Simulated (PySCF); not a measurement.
# AsH3 (SMILES [AsH3]): FCI/STO-3G

What is the energy change on altering one bond length of AsH3 at FCI/STO-3G? Input form: a Python script.

The results are computed with PySCF 2.14.0.

10 further runs of the same task are left out: 1 that didn't finish, 9 set aside as unsound or not needed.

## (1) Starting point

The species is AsH3 (4 atoms), meant as a singlet with charge 0. As SMILES, `[AsH3]`. Geometry: relaxed at PBE0-D4/def2-TZVP.

Bond lengths: As1–H2 1.522 Å, As1–H3 1.522 Å, As1–H4 1.522 Å. Angles: H2–As1–H3 92.0°, H2–As1–H4 92.0°, H3–As1–H4 92.0°.

## (2) The energy at FCI/STO-3G

File run.py:

```python
from pyscf import gto, scf, mcscf
from pyscf import fci

system = gto.M(
    atom='''
As  -0.215800   0.487600  -0.346000
H    0.349900   0.630300   1.059400
H   -1.068000  -0.705500   0.061100
H    0.933900  -0.412500  -0.774500
''',
    verbose=3,
    max_memory=1860,
    charge=0,
    basis='sto-3g',
)

mf = scf.RHF(system)
mf.conv_tol = 1e-10
mf.kernel()
if not mf.converged:
    mf = mf.newton().run(mf.mo_coeff, mf.mo_occ)

cas = mcscf.CASCI(mf, mf.mo_coeff.shape[-1] - 9, (system.nelec[0] - 9, system.nelec[1] - 9))  # full CI above the frozen core
cas.fcisolver = fci.direct_spin0.FCI(system)  # even spin states alone
cas.kernel()
print('<S^2> = %.4f' % cas.fcisolver.spin_square(cas.ci, cas.ncas, cas.nelecas)[0])
energy = cas.e_tot
print('E(%s) = %.9f' % ('FCI', energy))
```

Launch:

```
OMP_NUM_THREADS=1 python run.py
```

Log:

```text
converged SCF energy = -2211.00798932087
CASCI E = -2211.06854493588  E(CI) = -126.871370894175  S^2 = 0.0000000
<S^2> = 0.0000
E(FCI) = -2211.068544936
```

Wall time 0.99 s (1 thread of Arm Neoverse V2, shared host); peak memory 0.12 GiB.

## (3) The distorted shape

File calc.py:

```python
from pyscf import gto, mcscf
from pyscf import fci

molecule = gto.M(
    atom='''
As    -1.494161     1.771939    -0.248953
H     -0.425143     2.041603     2.406869
H     -3.104586    -0.482693     0.520355
H      1.764815    -0.779512    -1.463593
''',
    unit='bohr',
    max_memory=1860,
    spin=0,
    basis='sto-3g',
    verbose=3,
)

mf = molecule.RHF()
mf.conv_tol = 1e-10
mf.kernel()
if not mf.converged:
    mf = mf.newton().run(mf.mo_coeff, mf.mo_occ)

cas = mcscf.CASCI(mf, mf.mo_coeff.shape[-1] - 9, (molecule.nelec[0] - 9, molecule.nelec[1] - 9))  # full CI above the frozen core
cas.fcisolver = fci.direct_spin0.FCI(molecule)  # even spin states alone
cas.kernel()
print('<S^2> = %.4f' % cas.fcisolver.spin_square(cas.ci, cas.ncas, cas.nelecas)[0])
etot = cas.e_tot
print(f'total energy: {etot:.8f} hartree')
```

Launch:

```
OMP_NUM_THREADS=1 python calc.py
```

Log:

```text
converged SCF energy = -2210.86107478565
CASCI E = -2210.97215909916  E(CI) = -124.918668678347  S^2 = 0.0000000
<S^2> = 0.0000
total energy: -2210.97215910 hartree
```

It took 1.1 s on 1 thread of Arm Neoverse V2, shared host; peak memory 0.12 GiB.

## (4) What came out

Level: FCI/STO-3G, 9 core orbitals frozen.

| quantity | value |
| --- | --- |
| first shape: total energy | -2211.06854 Eh |
| first shape: dipole moment (Hartree–Fock density) | 0.84 D |
| first shape: HOMO energy (Hartree–Fock orbitals) | -7.91 eV |
| first shape: LUMO energy (Hartree–Fock orbitals) | 11.10 eV |
| first shape: HOMO–LUMO gap (Hartree–Fock orbitals) | 19.01 eV |
| first shape: correlation energy (9 core orbitals frozen) | -60.6 mEh |
| distorted shape: total energy | -2210.97216 Eh |
| distorted shape: dipole moment (Hartree–Fock density) | 0.89 D |
| distorted shape: HOMO energy (Hartree–Fock orbitals) | -7.07 eV |
| distorted shape: LUMO energy (Hartree–Fock orbitals) | 4.97 eV |
| distorted shape: HOMO–LUMO gap (Hartree–Fock orbitals) | 12.03 eV |
| distorted shape: correlation energy (9 core orbitals frozen) | -111.1 mEh |
| energy change with the As1–H4 bond stretched from 1.522 to 2.283 Å | 2.623 eV |

What this shows: With the As1–H4 bond stretched from 1.522 to 2.283 Å the energy rises by 2.62 eV (60 kcal/mol). The first shape isn't relaxed at this level, so the change isn't measured from a minimum. The minimal basis adds a large error of its own. Mulliken charges (first shape) of the mean-field density run from -0.10 on H2 to +0.30 on As1; they depend strongly on the basis.
